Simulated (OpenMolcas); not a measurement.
# C5H10O2 (methyl butyrate): a chain of runs

Aim: a single-point energy (HF/ANO-RCC-MB), then the energy (CASSCF(2,2)/ANO-RCC-VDZ), then a single-point energy (CASPT2(2,2)/ANO-RCC-VDZ) of C5H10O2 (methyl butyrate). 

The results are computed with OpenMolcas 26.06.

## 1. The structure to begin with

C5H10O2: 17 atoms, total charge 0, spin state singlet. SMILES: `CCCC(=O)OC`. The coordinates come from a GFN2-xTB relaxation. This is one conformer, not always the lowest.

Bond lengths: C1–C2 1.523 Å, C2–C3 1.533 Å, C3–C4 1.509 Å, C4–O5 1.202 Å, C4–O6 1.340 Å, O6–C7 1.421 Å, C1–H8 1.088 Å, C1–H9 1.087 Å, C1–H10 1.087 Å, C2–H11 1.092 Å, C2–H12 1.092 Å, C3–H13 1.090 Å, C3–H14 1.090 Å, C7–H15 1.087 Å, C7–H16 1.092 Å, C7–H17 1.092 Å. Some angles: C1–C2–C3 111.3°, C2–C3–C4 109.7°, C3–C4–O5 125.5°, C3–C4–O6 111.0°, O5–C4–O6 123.5°, C4–O6–C7 116.2°, C1–C2–H11 109.7°, C1–C2–H12 109.6°, C3–C2–H11 109.0°, C3–C2–H12 109.0°.

## 2. A single-point energy at HF/ANO-RCC-MB (DKH2) (run 1)

File step1.input:

```
* C5H10O2 Hartree-Fock

&GATEWAY
  Coord
  17
  angstrom
  C       -1.349220      -0.363360       2.369800
  C       -0.484420       0.223760       1.262330
  C        0.057020      -0.873710       0.338270
  C        0.926480      -0.256900      -0.729970
  O        2.125720      -0.181150      -0.696710
  O        0.182520       0.235040      -1.730000
  C        0.889570       0.884140      -2.778200
  H       -2.198250      -0.897410       1.949340
  H       -0.773340      -1.057840       2.976870
  H       -1.725060       0.426650       3.015380
  H       -1.071940       0.929250       0.671410
  H        0.355580       0.766370       1.701180
  H       -0.773760      -1.397710      -0.134840
  H        0.659610      -1.577790       0.912620
  H        0.141440       1.201460      -3.499710
  H        1.437900       1.744480      -2.389430
  H        1.600130       0.194730      -3.238320
  Basis = ANO-RCC-MB
  Group = NoSym

&SEWARD

&SCF
  PrOrbitals = 0
```

Launch:

```
export MOLCAS_MEM=1860
pymolcas step1.input > step1.log
```

The program printed:

```text
--- Start Module: gateway ---
[...]
--- Stop Module: gateway /rc=_RC_ALL_IS_WELL_ ---
--- Start Module: seward ---
[...]
      Basis functions           45
--- Stop Module: seward /rc=_RC_ALL_IS_WELL_ ---
[...]
--- Start Module: scf ---
[...]
       Convergence after  12 Iterations
[...]
::    Total SCF energy                               -344.6714714415
[...]
      Total spin, S                                     0.0000000000
[...]
      Total electronic charge=   56.000000
      Total            charge=   -0.000000
[...]
      Dipole Moment (debye):
      Origin of the operator (angstrom)=    0.3432   -0.0337   -0.3065
                   X= -1.6269E+00               Y=  3.3425E-01               Z= -2.7208E-01           Total=  1.6831E+00
      Quadrupole Moment (debye*angstrom):
[...]
--- Stop Module: scf /rc=_RC_ALL_IS_WELL_ ---
[...]
```

Run time: 6.9 s. Hardware: 1 thread of Arm Neoverse V2, shared host; peak memory 0.41 GiB.

## 3. A single-point energy at CASSCF(2,2)/ANO-RCC-VDZ (DKH2, RICD fitting) (run 2)

File step2.inp:

```
&gateway
coord
17
angstrom
C       -1.349220      -0.363360       2.369800
C       -0.484420       0.223760       1.262330
C        0.057020      -0.873710       0.338270
C        0.926480      -0.256900      -0.729970
O        2.125720      -0.181150      -0.696710
O        0.182520       0.235040      -1.730000
C        0.889570       0.884140      -2.778200
H       -2.198250      -0.897410       1.949340
H       -0.773340      -1.057840       2.976870
H       -1.725060       0.426650       3.015380
H       -1.071940       0.929250       0.671410
H        0.355580       0.766370       1.701180
H       -0.773760      -1.397710      -0.134840
H        0.659610      -1.577790       0.912620
H        0.141440       1.201460      -3.499710
H        1.437900       1.744480      -2.389430
H        1.600130       0.194730      -3.238320
basis
ANO-RCC-MB
group
NoSym
&seward
&rasscf
fileorb
$CurrDir/step1.ScfOrb
spin
1
nactel
2 0 0
inactive
27
ras2
2
orblisting
Nothing
>>> COPY $Project.RunFile RUNFIL1
>>> COPY $Project.RasOrb INPORB
&gateway
coord
17
angstrom
C       -1.349220      -0.363360       2.369800
C       -0.484420       0.223760       1.262330
C        0.057020      -0.873710       0.338270
C        0.926480      -0.256900      -0.729970
O        2.125720      -0.181150      -0.696710
O        0.182520       0.235040      -1.730000
C        0.889570       0.884140      -2.778200
H       -2.198250      -0.897410       1.949340
H       -0.773340      -1.057840       2.976870
H       -1.725060       0.426650       3.015380
H       -1.071940       0.929250       0.671410
H        0.355580       0.766370       1.701180
H       -0.773760      -1.397710      -0.134840
H        0.659610      -1.577790       0.912620
H        0.141440       1.201460      -3.499710
H        1.437900       1.744480      -2.389430
H        1.600130       0.194730      -3.238320
basis
ANO-RCC-VDZ
group
NoSym
ricd
&seward
>>> COPY $Project.RunFile RUNFIL2
&expbas
&rasscf
fileorb
$Project.ExpOrb
spin
1
nactel
2 0 0
inactive
27
ras2
2
orblisting
Nothing
orbappear
Compact
```

Launch:

```
export MOLCAS_MEM=1860
pymolcas step2.inp > step2.log
```

The program printed:

```text
--- Start Module: gateway ---
[...]
      Basis functions           45
[...]
      Number of active orbitals                  2
[...]
      Spin quantum number                      0.0
[...]
      Active orbitals                            2
[...]
      Number of CSFs                             3
[...]
      Number of root(s) required                 1
[...]
      Convergence after 20 iterations
[...]
      printout of CI-coefficients larger than  0.05 for root  1
      energy=    -344.705192
      conf/sym  11     Coeff  Weight
             1  20   0.97858 0.95762
             3  02  -0.20587 0.04238
      Natural orbitals and occupation numbers for root  1
      sym 1:   1.915239   0.084761
      ************************************************************************************************************************
      *                                                    Final results                                                     *
[...]
::    RASSCF root number  1 Total energy:   -344.70519193
[...]
      Basis functions           83
[...]
      Convergence after 16 iterations
[...]
      Natural orbitals and occupation numbers for root  1
      sym 1:   1.934299   0.065701
      ************************************************************************************************************************
      *                                                    Final results                                                     *
[...]
::    RASSCF root number  1 Total energy:   -345.03361893
[...]
      Total electronic charge=   56.000000
      Total            charge=   -0.000000
[...]
      Dipole Moment (debye):
      Origin of the operator (angstrom)=    0.3432   -0.0337   -0.3065
                   X= -1.5399E+00               Y=  4.0594E-01               Z= -3.0126E-01           Total=  1.6208E+00
      Quadrupole Moment (debye*angstrom):
[...]
```

Wall time 12 s (1 thread of Arm Neoverse V2, shared host); peak memory 0.41 GiB.

## 4. A single-point energy at CASPT2(2,2)/ANO-RCC-VDZ (DKH2, RICD fitting, ipea shift 0.25 Eh, pt2 variant SS) (run 3)

File step3.input:

```
* C5H10O2 CASPT2
>>> EXPORT MOLCAS_PRINT=2

&GATEWAY
  Coord
  17
  angstrom
  C       -1.349220      -0.363360       2.369800
  C       -0.484420       0.223760       1.262330
  C        0.057020      -0.873710       0.338270
  C        0.926480      -0.256900      -0.729970
  O        2.125720      -0.181150      -0.696710
  O        0.182520       0.235040      -1.730000
  C        0.889570       0.884140      -2.778200
  H       -2.198250      -0.897410       1.949340
  H       -0.773340      -1.057840       2.976870
  H       -1.725060       0.426650       3.015380
  H       -1.071940       0.929250       0.671410
  H        0.355580       0.766370       1.701180
  H       -0.773760      -1.397710      -0.134840
  H        0.659610      -1.577790       0.912620
  H        0.141440       1.201460      -3.499710
  H        1.437900       1.744480      -2.389430
  H        1.600130       0.194730      -3.238320
  Basis=ANO-RCC-VDZ
  Group=NoSym
  RICD

&SEWARD

&RASSCF
  FileOrb=$CurrDir/step2.RasOrb
  Spin=1
  Nactel=2 0 0
  Inactive=27
  Ras2=2
  OrbListing=Nothing
  OrbAppear=Compact

&CASPT2
  Imaginary=0.2
```

Launch:

```
export MOLCAS_MEM=1860
pymolcas step3.input > step3.log
```

The program printed:

```text
--- Start Module: gateway ---
[...]
--- Stop Module: gateway /rc=_RC_ALL_IS_WELL_ ---
[...]
      Basis functions           83
[...]
--- Start Module: rasscf ---
[...]
      Number of active orbitals                  2
[...]
      Spin quantum number                      0.0
[...]
      Active orbitals                            2
[...]
      Number of CSFs                             3
[...]
      Number of root(s) required                 1
[...]
      Convergence after  4 iterations
[...]
      printout of CI-coefficients larger than  0.05 for root  1
      energy=    -345.033619
      conf/sym  11     Coeff  Weight
             1  20   0.98344 0.96715
             3  02  -0.18125 0.03285
      Natural orbitals and occupation numbers for root  1
      sym 1:   1.934295   0.065705
      ************************************************************************************************************************
      *                                                    Final results                                                     *
[...]
::    RASSCF root number  1 Total energy:   -345.03361893
[...]
      Total electronic charge=   56.000000
      Total            charge=   -0.000000
[...]
      Dipole Moment (debye):
      Origin of the operator (angstrom)=    0.3432   -0.0337   -0.3065
                   X= -1.5399E+00               Y=  4.0595E-01               Z= -3.0129E-01           Total=  1.6207E+00
      Quadrupole Moment (debye*angstrom):
[...]
--- Stop Module: rasscf /rc=_RC_ALL_IS_WELL_ ---
[...]
--- Start Module: caspt2 ---
[...]
      E2 (Variational):          -0.6540101223
      Total energy:            -345.6876290567
[...]
      Reference weight:           0.81108
[...]
::    CASPT2 Root  1     Total energy:   -345.68762906
[...]
--- Stop Module: caspt2 /rc=_RC_ALL_IS_WELL_ ---
[...]
```

Wall time 4.2 s (1 thread of Arm Neoverse V2, shared host); peak memory 0.083 GiB.

## 5. Summary of results

| quantity | value |
| --- | --- |
| run 1, HF/ANO-RCC-MB: total energy | -344.67147 Eh |
| run 1, HF/ANO-RCC-MB: dipole moment | 1.68 D |
| run 1, HF/ANO-RCC-MB: HOMO energy | -13.03 eV |
| run 1, HF/ANO-RCC-MB: LUMO energy | 4.33 eV |
| run 1, HF/ANO-RCC-MB: HOMO–LUMO gap | 17.36 eV |
| run 2, CASSCF(2,2)/ANO-RCC-VDZ: total energy | -345.03362 Eh |
| run 2, CASSCF(2,2)/ANO-RCC-VDZ: dipole moment (CASSCF density) | 1.62 D |
| run 3, CASPT2(2,2)/ANO-RCC-VDZ: total energy | -345.68763 Eh |
| run 3, CASPT2(2,2)/ANO-RCC-VDZ: dipole moment (CASSCF density) | 1.62 D |

In words: Mulliken charges (run 1, HF/ANO-RCC-MB) run from -0.47 on C1 to +0.52 on C4. Mulliken charges (run 2, CASSCF(2,2)/ANO-RCC-VDZ) run from -0.55 on O6 to +0.58 on C4. Mulliken charges (run 3, CASPT2(2,2)/ANO-RCC-VDZ) of the CASSCF density run from -0.55 on O6 to +0.58 on C4.
